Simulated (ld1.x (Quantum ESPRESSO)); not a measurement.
# How the radius of the local potential shapes a PAW potential for Cr, part 2 of 3

One potential is built and tested. Then the radius of the local potential is changed, to learn what it costs or gains.

ld1.x (Quantum ESPRESSO) 7.5; first potential Wu–Cohen, scalar-relativistic. Step numbers count through all parts.

### Step 3. Transferability test

The input, Cr.test.in:

```
 &input
   title='Cr', zed=24., rel=1, dft='WC', iswitch=2,
   config='[Ar] 3d5.5 4s0.5 4p0 4f-2'
 /
 &test
   file_pseudo='Cr.UPF', nconf=8,
   configts(1)='3p6 3d5.5 4s0.5 4p0',
   configts(2)='3p6 3d5 4s1 4p0',
   configts(3)='3p6 3d5 4s0 4p0',
   configts(4)='3p6 3d4 4s0 4p0',
   configts(5)='3p6 3d3 4s0 4p0',
   configts(6)='3p6 3d6 4s0 4p0',
   configts(7)='3p6 3d2 4s0 4p0',
   configts(8)='3p6 3d4 4s1 4p1'
 /
```

The run is started by

```console
$ ld1.x < Cr.test.in > Cr.test.out
```

Cr.test.out, the pseudopotential blocks, each with the warnings that came before it:

```text
     ---------------------- Testing the pseudopotential ----------------------

     Cr
     scalar relativistic calculation

     atomic number is 24.00   valence charge is 12.00
     dft =SLA  PW   WCX  PBC   lsd =0 sic =0 latt =0  beta=0.20 tr2=1.0E-14
     mesh =1183 r(mesh) =  99.18097 xmin = -7.00 dx = 0.01250

     n l     nl             e AE (Ry)        e PS (Ry)    De AE-PS (Ry)
     2 1     3P   1( 6.00)       -3.23747       -3.23757        0.00010
     3 2     3D   1( 5.50)       -0.14151       -0.14160        0.00009
     1 0     4S   1( 0.50)       -0.27085       -0.27091        0.00006
     3 1     4P   1( 0.00)       -0.05825       -0.05834        0.00008

     eps = 7.5E-15  iter =  9

     Etot =   -2100.233860 Ry,   -1050.116930 Ha,  -28575.137385 eV
     Etotps =  -196.971854 Ry,     -98.485927 Ha,   -2679.938594 eV

     Ekin =     157.548980 Ry,      78.774490 Ha,    2143.563076 eV
     Encl =    -362.136534 Ry,    -181.068267 Ha,   -4927.118544 eV
     Ehrt =     104.169725 Ry,      52.084863 Ha,    1417.301314 eV
     Ecxc =     -96.554025 Ry,     -48.277013 Ha,   -1313.684440 eV
     (Ecc =      -3.719609 Ry,      -1.859804 Ha,     -50.607854 eV)

     ---------------------- End of pseudopotential test ----------------------

     ---------------------- Testing the pseudopotential ----------------------

     Cr
     scalar relativistic calculation

     atomic number is 24.00   valence charge is 12.00
     dft =SLA  PW   WCX  PBC   lsd =0 sic =0 latt =0  beta=0.20 tr2=1.0E-14
     mesh =1183 r(mesh) =  99.18097 xmin = -7.00 dx = 0.01250

     n l     nl             e AE (Ry)        e PS (Ry)    De AE-PS (Ry)
     2 1     3P   1( 6.00)       -3.33351       -3.33174       -0.00177
     3 2     3D   1( 5.00)       -0.21506       -0.21488       -0.00019
     1 0     4S   1( 1.00)       -0.29475       -0.29508        0.00033
     3 1     4P   1( 0.00)       -0.06821       -0.06874        0.00053

     eps = 4.8E-15  iter = 16

     Etot =   -2100.286841 Ry,   -1050.143421 Ha,  -28575.858232 eV
     Etotps =  -197.024948 Ry,     -98.512474 Ha,   -2680.660976 eV
     dEtot_ae =      -0.052981 Ry
     dEtot_ps =      -0.053094 Ry,   Delta E=       0.000113 Ry

     Ekin =     157.673326 Ry,      78.836663 Ha,    2145.254890 eV
     Encl =    -361.428104 Ry,    -180.714052 Ha,   -4917.479869 eV
     Ehrt =     103.172565 Ry,      51.586283 Ha,    1403.734259 eV
     Ecxc =     -96.442735 Ry,     -48.221367 Ha,   -1312.170256 eV
     (Ecc =      -3.719609 Ry,      -1.859804 Ha,     -50.607854 eV)

     ---------------------- End of pseudopotential test ----------------------

     ---------------------- Testing the pseudopotential ----------------------

     Cr
     scalar relativistic calculation

     atomic number is 24.00   valence charge is 12.00
     dft =SLA  PW   WCX  PBC   lsd =0 sic =0 latt =0  beta=0.20 tr2=1.0E-14
     mesh =1183 r(mesh) =  99.18097 xmin = -7.00 dx = 0.01250

     n l     nl             e AE (Ry)        e PS (Ry)    De AE-PS (Ry)
     2 1     3P   1( 6.00)       -3.84688       -3.84764        0.00077
     3 2     3D   1( 5.00)       -0.72249       -0.72262        0.00013
     1 0     4S   1( 0.00)       -0.71911       -0.71898       -0.00013
     3 1     4P   1( 0.00)       -0.42799       -0.42751       -0.00048

     eps = 7.1E-15  iter =  9

     Etot =   -2099.784045 Ry,   -1049.892022 Ha,  -28569.017340 eV
     Etotps =  -196.522017 Ry,     -98.261009 Ha,   -2673.818256 eV
     dEtot_ae =       0.449815 Ry
     dEtot_ps =       0.449837 Ry,   Delta E=      -0.000022 Ry

     Ekin =     157.163307 Ry,      78.581654 Ha,    2138.315728 eV
     Encl =    -354.713202 Ry,    -177.356601 Ha,   -4826.118969 eV
     Ehrt =      97.243112 Ry,      48.621556 Ha,    1323.059941 eV
     Ecxc =     -96.215235 Ry,     -48.107617 Ha,   -1309.074955 eV
     (Ecc =      -3.719609 Ry,      -1.859804 Ha,     -50.607854 eV)

     ---------------------- End of pseudopotential test ----------------------

     BEWARE! Errors in PS-KS equations
     Warning: n=1, l=0 expected 0 nodes, found 4
     Warning: n=2, l=1 expected 0 nodes, found 1
     Warning: n=3, l=1 expected 1 nodes, found 3
     ---------------------- Testing the pseudopotential ----------------------

     Cr
     scalar relativistic calculation

     atomic number is 24.00   valence charge is 12.00
     dft =SLA  PW   WCX  PBC   lsd =0 sic =0 latt =0  beta=0.20 tr2=1.0E-14
     mesh =1183 r(mesh) =  99.18097 xmin = -7.00 dx = 0.01250

     n l     nl             e AE (Ry)        e PS (Ry)    De AE-PS (Ry)
     2 1     3P   1( 6.00)       -4.87743       -4.87743        0.00000
     3 2     3D   1( 4.00)       -1.67797       -0.51227       -1.16570  !
     1 0     4S   1( 0.00)       -1.35276       -1.35276        0.00000
     3 1     4P   1( 0.00)       -0.97298       -0.97298        0.00000

     eps = 1.8E-29  iter =  7

     Etot =   -2098.606897 Ry,   -1049.303449 Ha,  -28553.001430 eV
     Etotps =  -107.133855 Ry,     -53.566928 Ha,   -1457.630359 eV
     dEtot_ae =       1.626963 Ry
     dEtot_ps =      89.837998 Ry,   Delta E=     -88.211036 Ry

     Ekin =     -31.313637 Ry,     -15.656819 Ha,    -426.043738 eV
     Encl =       0.000000 Ry,       0.000000 Ha,       0.000000 eV
     Ehrt =       0.000000 Ry,       0.000000 Ha,       0.000000 eV
     Ecxc =     -75.820218 Ry,     -37.910109 Ha,   -1031.586622 eV
     (Ecc =      -3.719609 Ry,      -1.859804 Ha,     -50.607854 eV)

     ---------------------- End of pseudopotential test ----------------------

     BEWARE! Errors in PS-KS equations
     ---------------------- Testing the pseudopotential ----------------------

     Cr
     scalar relativistic calculation

     atomic number is 24.00   valence charge is 12.00
     dft =SLA  PW   WCX  PBC   lsd =0 sic =0 latt =0  beta=0.20 tr2=1.0E-14
     mesh =1183 r(mesh) =  99.18097 xmin = -7.00 dx = 0.01250

     n l     nl             e AE (Ry)        e PS (Ry)    De AE-PS (Ry)
     2 1     3P   1( 6.00)       -6.14977       -6.14977        0.00000
     3 2     3D   1( 3.00)       -2.87532       -0.89360       -1.98172  !
     1 0     4S   1( 0.00)       -2.11239       -2.11239        0.00000
     3 1     4P   1( 0.00)       -1.64937       -1.64937        0.00000

     eps = 1.4E-29  iter =  7

     Etot =   -2096.347870 Ry,   -1048.173935 Ha,  -28522.265802 eV
     Etotps =  -115.399626 Ry,     -57.699813 Ha,   -1570.091899 eV
     dEtot_ae =       3.885990 Ry
     dEtot_ps =      81.572228 Ry,   Delta E=     -77.686238 Ry

     Ekin =     -39.579408 Ry,     -19.789704 Ha,    -538.505278 eV
     Encl =       0.000000 Ry,       0.000000 Ha,       0.000000 eV
     Ehrt =       0.000000 Ry,       0.000000 Ha,       0.000000 eV
     Ecxc =     -75.820218 Ry,     -37.910109 Ha,   -1031.586622 eV
     (Ecc =      -3.719609 Ry,      -1.859804 Ha,     -50.607854 eV)

     ---------------------- End of pseudopotential test ----------------------

     ---------------------- Testing the pseudopotential ----------------------

     Cr
     scalar relativistic calculation

     atomic number is 24.00   valence charge is 12.00
     dft =SLA  PW   WCX  PBC   lsd =0 sic =0 latt =0  beta=0.20 tr2=1.0E-14
     mesh =1183 r(mesh) =  99.18097 xmin = -7.00 dx = 0.01250

     n l     nl             e AE (Ry)        e PS (Ry)    De AE-PS (Ry)
     2 1     3P   1( 6.00)       -3.17093       -3.17202        0.00109
     3 2     3D   1( 6.00)       -0.09356       -0.09397        0.00041
     1 0     4S   1( 0.00)       -0.25617       -0.25645        0.00028
     3 1     4P   1( 0.00)       -0.05430       -0.05459        0.00029

     eps = 3.9E-15  iter = 18

     Etot =   -2100.160309 Ry,   -1050.080154 Ha,  -28574.136671 eV
     Etotps =  -196.898313 Ry,     -98.449157 Ha,   -2678.938026 eV
     dEtot_ae =       0.073551 Ry
     dEtot_ps =       0.073540 Ry,   Delta E=       0.000011 Ry

     Ekin =     157.440271 Ry,      78.720136 Ha,    2142.084017 eV
     Encl =    -362.564361 Ry,    -181.282180 Ha,   -4932.939432 eV
     Ehrt =     104.861091 Ry,      52.430545 Ha,    1426.707819 eV
     Ecxc =     -96.635314 Ry,     -48.317657 Ha,   -1314.790430 eV
     (Ecc =      -3.719609 Ry,      -1.859804 Ha,     -50.607854 eV)

     ---------------------- End of pseudopotential test ----------------------

     BEWARE! Errors in PS-KS equations
     ---------------------- Testing the pseudopotential ----------------------

     Cr
     scalar relativistic calculation

     atomic number is 24.00   valence charge is 12.00
     dft =SLA  PW   WCX  PBC   lsd =0 sic =0 latt =0  beta=0.20 tr2=1.0E-14
     mesh =1183 r(mesh) =  99.18097 xmin = -7.00 dx = 0.01250

     n l     nl             e AE (Ry)        e PS (Ry)    De AE-PS (Ry)
     2 1     3P   1( 6.00)       -7.60115       -7.60115        0.00000
     3 2     3D   1( 2.00)       -4.26466       -4.48338        0.21872  !
     1 0     4S   1( 0.00)       -2.97175       -2.97175        0.00000
     3 1     4P   1( 0.00)       -2.43327       -2.43327        0.00000

     eps = 3.6E-21  iter =  4

     Etot =   -2092.792546 Ry,   -1046.396273 Ha,  -28473.893149 eV
     Etotps =  -130.393855 Ry,     -65.196927 Ha,   -1774.098774 eV
     dEtot_ae =       7.441314 Ry
     dEtot_ps =      66.577999 Ry,   Delta E=     -59.136685 Ry

     Ekin =     -54.573637 Ry,     -27.286818 Ha,    -742.512152 eV
     Encl =       0.000000 Ry,       0.000000 Ha,       0.000000 eV
     Ehrt =       0.000000 Ry,       0.000000 Ha,       0.000000 eV
     Ecxc =     -75.820218 Ry,     -37.910109 Ha,   -1031.586622 eV
     (Ecc =      -3.719609 Ry,      -1.859804 Ha,     -50.607854 eV)

     ---------------------- End of pseudopotential test ----------------------
```

4 tests gave no usable energy difference (3p6 3d4 4s0 4p0; 3p6 3d3 4s0 4p0; 3p6 3d2 4s0 4p0; 3p6 3d4 4s1 4p1); the test run stopped with "negative rho".

Energies count from the reference configuration 3p6 3d5.5 4s0.5 4p0; the error is all-electron less pseudo.

```csv
valence configuration,charge,ΔE all-electron (eV),error AE − PS (meV)
3p6 3d5 4s1 4p0,0,-0.721,+1.5
3p6 3d5 4s0 4p0,+1,6.120,-0.3
3p6 3d6 4s0 4p0,0,1.001,+0.1
```

### Step 4. Does it scatter like the atom?

Taken from the files of the generation run. The phase is arctan(r·u′/u) with u = r·R, unwrapped, with energies in Ry. A pole is an energy at which the radial function vanishes at the test radius. The pseudo phase is shifted by a multiple of π to meet the all-electron one at the reference energy. Levels narrower than the energy grid can be missing from the poles. The last column is the largest difference on the grid between −1 and +1 Ry.

| channel | radius (bohr) | reference (Ry) | poles AE | poles PS | window around the reference with phases within 0.05 rad (Ry) | largest difference near zero (rad) |
| --- | --- | --- | --- | --- | --- | --- |
| s | 2.76 | -0.27 | 1.66 | 1.64, 3.77 | below 2.9 | 0.000 |
| p | 2.76 | -0.06 | -3.22, 2.55 | -3.22, 2.54 | the whole range | 0.001 |
| d | 2.76 | -0.14 | 0.06, 4.07 | 0.06, 4.10 | the whole range | 0.000 |
| f | 2.76 | 0.25 | 4.33 | 4.39 | the whole range | 0.000 |

Phases (rad) along the scan:

| E (Ry) | p AE | p PS | f AE | f PS |
| --- | --- | --- | --- | --- |
| -5.00 | 1.400 | 1.400 | 1.425 | 1.425 |
| -4.48 | 1.388 | 1.388 | 1.418 | 1.418 |
| -3.96 | 1.372 | 1.372 | 1.411 | 1.411 |
| -3.44 | 1.326 | 1.326 | 1.402 | 1.402 |
| -2.92 | -1.769 | -1.769 | 1.392 | 1.392 |
| -2.40 | -1.807 | -1.808 | 1.380 | 1.380 |
| -1.88 | -1.845 | -1.845 | 1.366 | 1.366 |
| -1.36 | -1.899 | -1.899 | 1.347 | 1.347 |
| -0.84 | -1.990 | -1.990 | 1.323 | 1.323 |
| -0.32 | -2.183 | -2.183 | 1.290 | 1.290 |
| 0.20 | -2.773 | -2.773 | 1.241 | 1.241 |
| 0.72 | -3.949 | -3.950 | 1.161 | 1.161 |
| 1.24 | -4.420 | -4.421 | 1.003 | 1.004 |
| 1.76 | -4.590 | -4.590 | 0.590 | 0.591 |
| 2.28 | -4.679 | -4.680 | -0.476 | -0.468 |
| 2.80 | -4.740 | -4.742 | -1.153 | -1.148 |
| 3.32 | -4.793 | -4.796 | -1.387 | -1.381 |
| 3.84 | -4.849 | -4.853 | -1.500 | -1.494 |
| 4.36 | -4.922 | -4.931 | -1.575 | -1.567 |
| 4.88 | -5.047 | -5.067 | -1.638 | -1.626 |

### Step 5. Plane-wave convergence, by spherical Bessel functions

A separate test, outside the generator: the pseudo-atom's Hamiltonian at the reference potential is diagonalised in spherical Bessel functions j_l(qr) that vanish at 20 bohr, with q² up to the cutoff.

All-electron valence levels (Ry): 4s -0.2708, 3p -3.2375, 4p -0.0583, 3d -0.1415. The lowest levels of each channel (Ry) by cutoff; the last column sums, over occupied levels, occupation times the distance from the level at 400 Ry. A positive value at high cutoff is not a bound level.

| cutoff (Ry) | s #1 | p #1 | p #2 | d #1 | f #1 | Σ f·Δε (mRy) |
| --- | --- | --- | --- | --- | --- | --- |
| 8 | -0.2709 | -3.1021 | -0.0286 | 0.0483 | 0.1018 | 1856.6 |
| 12 | -0.2710 | -3.2103 | -0.0328 | 0.0480 | 0.1018 | 1205.4 |
| 18 | -0.2710 | -3.2355 | -0.0371 | 0.0471 | 0.1018 | 1049.5 |
| 30 | -0.2710 | -3.2372 | -0.0559 | 0.0360 | 0.1018 | 978.0 |
| 40 | -0.2710 | -3.2374 | -0.0578 | -0.0714 | 0.1018 | 386.0 |
| 50 | -0.2710 | -3.2374 | -0.0581 | -0.1269 | 0.1018 | 81.0 |
| 60 | -0.2710 | -3.2375 | -0.0582 | -0.1390 | 0.1018 | 14.4 |
| 70 | -0.2710 | -3.2375 | -0.0582 | -0.1409 | 0.1018 | 3.7 |
| 90 | -0.2710 | -3.2375 | -0.0582 | -0.1411 | 0.1018 | 2.6 |
| 110 | -0.2710 | -3.2375 | -0.0582 | -0.1414 | 0.1018 | 0.7 |
| 140 | -0.2710 | -3.2375 | -0.0582 | -0.1415 | 0.1018 | 0.3 |
| 400 | -0.2710 | -3.2375 | -0.0582 | -0.1416 | 0.1018 | 0.0 |

The sum stays within 10 mRy from 70 Ry and within 1 mRy from 110 Ry. The sum leaves out empty levels, which can need more. Ghost test: no level below the all-electron spectrum of its channel (s, p, d, f tested).

(Part 2 of 3 ends here.)

Of two timed runs behind this, the shorter needed 4 s of wall time and the longer 4.1 s, on one thread (processor not recorded).
